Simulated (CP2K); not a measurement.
**AlCNClF (SMILES N#[C][Al]([F])[Cl]): MNDO**

What is the vertical ionisation energy of AlCNClF at MNDO? 

The calculation is run with CP2K 2026.2.

2 further runs of the same task are left out: 2 that didn't finish.

### 1 The structure to begin with

AlCNClF: 5 atoms, total charge 0, spin state singlet. SMILES: `N#[C][Al]([F])[Cl]`. Geometry: a GFN2-xTB relaxation, a rough one for these elements and not checked as a minimum.

Bond lengths: N1–C2 1.148 Å, C2–Al3 1.965 Å, Al3–F4 1.645 Å, Al3–Cl5 2.012 Å. Angles: N1–C2–Al3 179.2°, C2–Al3–F4 112.6°, C2–Al3–Cl5 122.1°, F4–Al3–Cl5 125.3°.

### 2 A single-point energy at MNDO

The input, molecule.xyz:

```xyz
5

N      1.235190    -1.382160     1.582360
C      0.639160    -0.753610     0.829690
Al    -0.367960     0.345370    -0.449930
F     -1.573080    -0.493040    -1.190990
Cl     0.066680     2.283440    -0.771130
```

The input, gas.inp:

```
&global
   project_name gas
   run_type ENERGY
   print_level MEDIUM
&end global
&force_eval
   method Quickstep
   &dft
      charge 0
      multiplicity 1
      &qs
         method MNDO
         eps_default 1.0E-10
         &se
            &coulomb
               cutoff [angstrom] 50
               rc_range [angstrom] 0
            &end coulomb
            &exchange
               cutoff [angstrom] 50
               rc_range [angstrom] 0
            &end exchange
         &end se
      &end qs
      &poisson
         periodic NONE
         poisson_solver ANALYTIC
      &end poisson
      &scf
         scf_guess ATOMIC
         eps_scf 1.0E-07
         max_scf 150
         &diagonalization
            algorithm STANDARD
         &end diagonalization
         &mixing
            method DIRECT_P_MIXING
            alpha 0.4
         &end mixing
      &end scf
      &print
         &moments
            periodic F
            reference COM
            max_moment 1
         &end moments
         &mo ON
            energies T
            occupation_numbers T
            ndigits 6
            &each
               qs_scf 0
            &end each
            add_last NUMERIC
         &end mo
         &hirshfeld OFF
         &end hirshfeld
      &end print
   &end dft
   &subsys
      &cell
         abc [angstrom] 12.8 13.7 12.8
         periodic NONE
      &end cell
      &topology
         coord_file_name molecule.xyz
         coord_file_format XYZ
         &center_coordinates
         &end center_coordinates
      &end topology
   &end subsys
&end force_eval
```

The run is started by

```bash
$ OMP_NUM_THREADS=1 cp2k.psmp -i gas.inp > gas.out 2>&1
```

The log of the run:

```text
CP2K| version string:                                       CP2K version 2026.2
 CP2K| Input file name                                                   gas.inp

 GLOBAL| Basis set file name                                           BASIS_SET
 GLOBAL| Potential file name                                           POTENTIAL
 GLOBAL| Coordinate file name                                       molecule.xyz
 GLOBAL| Method name                                                        CP2K
 GLOBAL| Project name                                                        gas
 GLOBAL| Run type                                                         ENERGY
 GLOBAL| FFT library                                                       FFTW3
 GLOBAL| Diagonalization library                                       ScaLAPACK
 GLOBAL| Global print level                                               MEDIUM
 GLOBAL| Total number of message passing processes                             1
 GLOBAL| Number of threads for this process                                    1
 GLOBAL| CPU model name                                                  UNKNOWN

 CELL| Volume [angstrom^3]:                                          2244.608000
 CELL| Vector a [angstrom]:      12.800     0.000     0.000   |a| =    12.800000
 CELL| Vector b [angstrom]:       0.000    13.700     0.000   |b| =    13.700000
 CELL| Vector c [angstrom]:       0.000     0.000    12.800   |c| =    12.800000
 CELL| Angle (b,c), alpha [degree]:                                    90.000000
 CELL| Angle (a,c), beta  [degree]:                                    90.000000
 CELL| Angle (a,b), gamma [degree]:                                    90.000000
 CELL| Numerically orthorhombic:                                             YES
 CELL| Periodicity                                                          NONE

 GENERATE|  Preliminary Number of Bonds generated:                             0
 GENERATE|  Achieved consistency in connectivity generation.

                                   2008 - 2015

 SEMIEMPIRICAL|                             Coulomb Integral cutoff/taper values
 SEMIEMPIRICAL| Cutoff [a.u.]                                             94.486
 SEMIEMPIRICAL| Taper  [a.u.]                                             94.486
 SEMIEMPIRICAL| Range  [a.u.]                                              0.000

 SEMIEMPIRICAL|                            Exchange Integral cutoff/taper values
 SEMIEMPIRICAL| Cutoff [a.u.]                                             94.486
 SEMIEMPIRICAL| Taper  [a.u.]                                             94.486
 SEMIEMPIRICAL| Range  [a.u.]                                              0.000

 ATOMIC KIND INFORMATION

  1. Atomic kind: N                                     Number of atoms:       1

     Orbital Basis Set                                           Nitrogen_STO-6G

       Number of orbital shell sets:                                           2
       Number of orbital shells:                                               2
       Number of primitive Cartesian functions:                               12
       Number of Cartesian basis functions:                                    4
       Number of spherical basis functions:                                    4
       Norm type:                                                              2

     AE Potential information for                                       Nitrogen
       Gaussian exponent of the core charge distribution:               3.555556
       Electronic configuration (s p d ...):                       2   3   0   0

  2. Atomic kind: C                                     Number of atoms:       1

     Orbital Basis Set                                             Carbon_STO-6G

       Number of orbital shell sets:                                           2
       Number of orbital shells:                                               2
       Number of primitive Cartesian functions:                               12
       Number of Cartesian basis functions:                                    4
       Number of spherical basis functions:                                    4
       Norm type:                                                              2

     AE Potential information for                                         Carbon
       Gaussian exponent of the core charge distribution:               3.373250
       Electronic configuration (s p d ...):                       2   2   0   0

  3. Atomic kind: Al                                    Number of atoms:       1

     Orbital Basis Set                                          Aluminium_STO-6G

       Number of orbital shell sets:                                           2
       Number of orbital shells:                                               2
       Number of primitive Cartesian functions:                               12
       Number of Cartesian basis functions:                                    4
       Number of spherical basis functions:                                    4
       Norm type:                                                              2

     AE Potential information for                                      Aluminium
       Gaussian exponent of the core charge distribution:               1.436369
       Electronic configuration (s p d ...):                       2   1   0   0

  4. Atomic kind: F                                     Number of atoms:       1

     Orbital Basis Set                                           Fluorine_STO-6G

       Number of orbital shell sets:                                           2
       Number of orbital shells:                                               2
       Number of primitive Cartesian functions:                               12
       Number of Cartesian basis functions:                                    4
       Number of spherical basis functions:                                    4
       Norm type:                                                              2

     AE Potential information for                                       Fluorine
       Gaussian exponent of the core charge distribution:               3.858025
       Electronic configuration (s p d ...):                       2   5   0   0

  5. Atomic kind: Cl                                    Number of atoms:       1

     Orbital Basis Set                                           Chlorine_STO-6G

       Number of orbital shell sets:                                           2
       Number of orbital shells:                                               2
       Number of primitive Cartesian functions:                               12
       Number of Cartesian basis functions:                                    4
       Number of spherical basis functions:                                    4
       Norm type:                                                              2

     AE Potential information for                                       Chlorine
       Gaussian exponent of the core charge distribution:               2.040608
       Electronic configuration (s p d ...):                       2   5   0   0

 MOLECULE KIND INFORMATION

 All atoms are their own molecule, skipping detailed information

 TOTAL NUMBERS AND MAXIMUM NUMBERS

  Total number of            - Atomic kinds:                                   5
                             - Atoms:                                          5
                             - Shell sets:                                    10
                             - Shells:                                        10
                             - Primitive Cartesian functions:                 60
                             - Cartesian basis functions:                     20
                             - Spherical basis functions:                     20

  Maximum angular momentum of the orbital basis functions:                     1

 MODULE QUICKSTEP: ATOMIC COORDINATES IN ANGSTROM

   Atom Kind Element         X             Y             Z       Z(eff)     Mass
      1    1 N     7      7.804135      5.017200      7.786675   5.0000  14.0067
      2    2 C     6      7.208105      5.645750      7.034005   4.0000  12.0107
      3    3 Al   13      6.200985      6.744730      5.754385   3.0000  26.9815
      4    4 F     9      4.995865      5.906320      5.013325   7.0000  18.9984
      5    5 Cl   17      6.635625      8.682800      5.433185   7.0000  35.4530

 SCF PARAMETERS         Density guess:                                    ATOMIC
                        --------------------------------------------------------
                        max_scf:                                             150
                        max_scf_history:                                       0
                        max_diis:                                              4
                        --------------------------------------------------------
                        eps_scf:                                        1.00E-07
                        eps_scf_history:                                0.00E+00
                        eps_diis:                                       1.00E-01
                        eps_eigval:                                     1.00E-05
                        --------------------------------------------------------
                        level_shift [a.u.]:                             0.000000
                        --------------------------------------------------------
                        Mixing method:                           DIRECT_P_MIXING
                        --------------------------------------------------------
                        No outer SCF

 PW_GRID| Information for grid number                                          1
 PW_GRID| Cutoff [a.u.]                                                      1.0
 PW_GRID| spherical cutoff:                                                   NO
 PW_GRID|   Bounds   1             -6       5                Points:          12
 PW_GRID|   Bounds   2             -6       5                Points:          12
 PW_GRID|   Bounds   3             -6       5                Points:          12
 PW_GRID| Volume element (a.u.^3)   8.766         Volume (a.u.^3)     15147.3658
 PW_GRID| Grid span                                                    FULLSPACE

 POISSON| Solver                                                        ANALYTIC
 POISSON| Periodicity                                                       NONE

 Extrapolation method: initial_guess

 Number of electrons:                                                         26
 Number of occupied orbitals:                                                 13
 Number of molecular orbitals:                                                13

 Number of orbital functions:                                                 20
 Number of independent orbital functions:                                     20

 SCF WAVEFUNCTION OPTIMIZATION

  Step     Update method      Time    Convergence         Total energy    Change
  ------------------------------------------------------------------------------
     1 P_Mix/Diag. 0.40E+00    0.0     0.59334432       -40.2297683797 -4.02E+01
     2 P_Mix/Diag. 0.40E+00    0.0     0.37197711       -41.8176661001 -1.59E+00
     3 P_Mix/Diag. 0.40E+00    0.0     0.22455930       -42.9243843229 -1.11E+00
     4 P_Mix/Diag. 0.40E+00    0.0     0.14744387       -43.6508729236 -7.26E-01
     5 P_Mix/Diag. 0.40E+00    0.0     0.10085224       -44.1116663441 -4.61E-01
     6 P_Mix/Diag. 0.40E+00    0.0     0.06922867       -44.3981892977 -2.87E-01
     7 DIIS/Diag.  0.75E-02    0.0     0.11158061       -44.5742649859 -1.76E-01
     8 P_Mix/Diag. 0.40E+00    0.0     0.00154435       -44.8468827686 -2.73E-01
     9 DIIS/Diag.  0.53E-04    0.0     0.00079936       -44.8468844406 -1.67E-06
    10 DIIS/Diag.  0.69E-04    0.0     0.00027247       -44.8468873361 -2.90E-06
    11 DIIS/Diag.  0.90E-04    0.0     0.00034112       -44.8468872899  4.62E-08
    12 DIIS/Diag.  0.12E-03    0.0     0.00007748       -44.8468872137  7.61E-08
    13 DIIS/Diag.  0.14E-03    0.0     0.00039797       -44.8468871187  9.50E-08
    14 DIIS/Diag.  0.51E-05    0.0     0.00001193       -44.8468874287 -3.10E-07
    15 DIIS/Diag.  0.21E-05    0.0     0.00000685       -44.8468874291 -4.06E-10
    16 DIIS/Diag.  0.47E-06    0.0     0.00000123       -44.8468874291 -6.40E-11
    17 DIIS/Diag.  0.14E-06    0.0     0.00000020       -44.8468874291 -2.47E-12
    18 DIIS/Diag.  0.10E-06    0.0     0.00000010       -44.8468874291 -1.14E-13

  *** SCF run converged in    18 steps ***

  Core-core repulsion energy [eV]:                           1287.93204802639207
  Core Hamiltonian energy [eV]:                             -2058.96081998582349
  Two-electron integral energy [eV]:                         -898.63419329297017
  Electronic energy [eV]:                                   -2508.27791663230846

  Total energy [eV]:                                        -1220.34586860591617

  Atomic reference energy [eV]:                              1215.18624709651499
  Heat of formation [kcal/mol]:                              -118.98370803909746

 MO| EIGENVALUES AND OCCUPATION NUMBERS
 MO|
 MO|  Index      Eigenvalue [a.u.]        Eigenvalue [eV]             Occupation
 MO|      1              -1.570539             -42.736528               2.000000
 MO|      2              -1.375434             -37.427464               2.000000
 MO|      3              -0.942010             -25.633407               2.000000
 MO|      4              -0.709904             -19.317462               2.000000
 MO|      5              -0.613325             -16.689410               2.000000
 MO|      6              -0.585818             -15.940907               2.000000
 MO|      7              -0.567329             -15.437795               2.000000
 MO|      8              -0.547752             -14.905100               2.000000
 MO|      9              -0.503728             -13.707145               2.000000
 MO|     10              -0.503422             -13.698802               2.000000
 MO|     11              -0.487851             -13.275112               2.000000
 MO|     12              -0.487241             -13.258493               2.000000
 MO|     13              -0.473075             -12.873015               2.000000
 MO| Sum:                                                              26.000000
 MO| E(Fermi):           -0.473075 a.u.        -12.873015 eV

 POPULATION ANALYSIS

  # Atom   Element   Kind        Atomic population                    Net charge
       1      N         1                 5.105775                     -0.105775
       2      C         2                 4.319478                     -0.319478
       3      Al        3                 1.804212                      1.195788
       4      F         4                 7.434928                     -0.434928
       5      Cl        5                 7.335608                     -0.335608
 # Total charge                          26.000000                     -0.000000

 SE_DIPOLE| Dipole type                                             non-periodic
 SE_DIPOLE| Moment [a.u.]           0.35137348      -0.47138391       0.49005060
 SE_DIPOLE| Moment [Debye]          0.89310223      -1.19813827       1.24558427
 SE_DIPOLE| Derivative [a.u.]       0.00000000       0.00000000       0.00000000

 ENERGY| Total FORCE_EVAL ( QS ) energy [hartree]            -44.846887429133332

 MEMORY| Estimated peak process memory [MiB]                                 138

 -------------------------------------------------------------------------------
 ----                             MULTIGRID INFO                            ----
 -------------------------------------------------------------------------------
 total grid count     :          3660              cutoff [a.u.]            1.00

 -------------------------------------------------------------------------------
 -                                                                             -
 -                                T I M I N G                                  -
 -                                                                             -
 -------------------------------------------------------------------------------
 SUBROUTINE                       CALLS  ASD         SELF TIME        TOTAL TIME
                                MAXIMUM       AVERAGE  MAXIMUM  AVERAGE  MAXIMUM
 CP2K                                 1  1.0    0.003    0.003    0.036    0.036
 qs_energies                          1  2.0    0.000    0.000    0.027    0.027
 scf_env_do_scf                       1  3.0    0.000    0.000    0.025    0.025
 scf_env_do_scf_inner_loop           18  4.0    0.001    0.001    0.025    0.025
 qs_scf_new_mos                      18  5.0    0.000    0.000    0.017    0.017
 calculate_dm_sparse                 18  6.0    0.000    0.000    0.009    0.009
 cp_dbcsr_plus_fm_fm_t               18  7.0    0.000    0.000    0.009    0.009
 dbcsr_multiply_generic              18  8.0    0.001    0.001    0.007    0.007
 qs_ks_update_qs_env                 18  5.0    0.000    0.000    0.005    0.005
 rebuild_ks_matrix                   18  6.0    0.000    0.000    0.005    0.005
 build_se_fock_matrix                18  7.0    0.000    0.000    0.005    0.005
 qs_init_subsys                       1  2.0    0.001    0.001    0.004    0.004
 build_fock_matrix_coulomb           18  8.0    0.001    0.001    0.004    0.004
 qs_diis_b_step                      17  6.0    0.000    0.000    0.003    0.003
 make_m2s                            36  9.0    0.000    0.000    0.003    0.003
 -------------------------------------------------------------------------------

 -------------------------------------------------------------------------------
```

Run time: 0.32 s. Hardware: 1 thread of Arm Neoverse V1, shared host.

(Continued in part 2 of 2.)
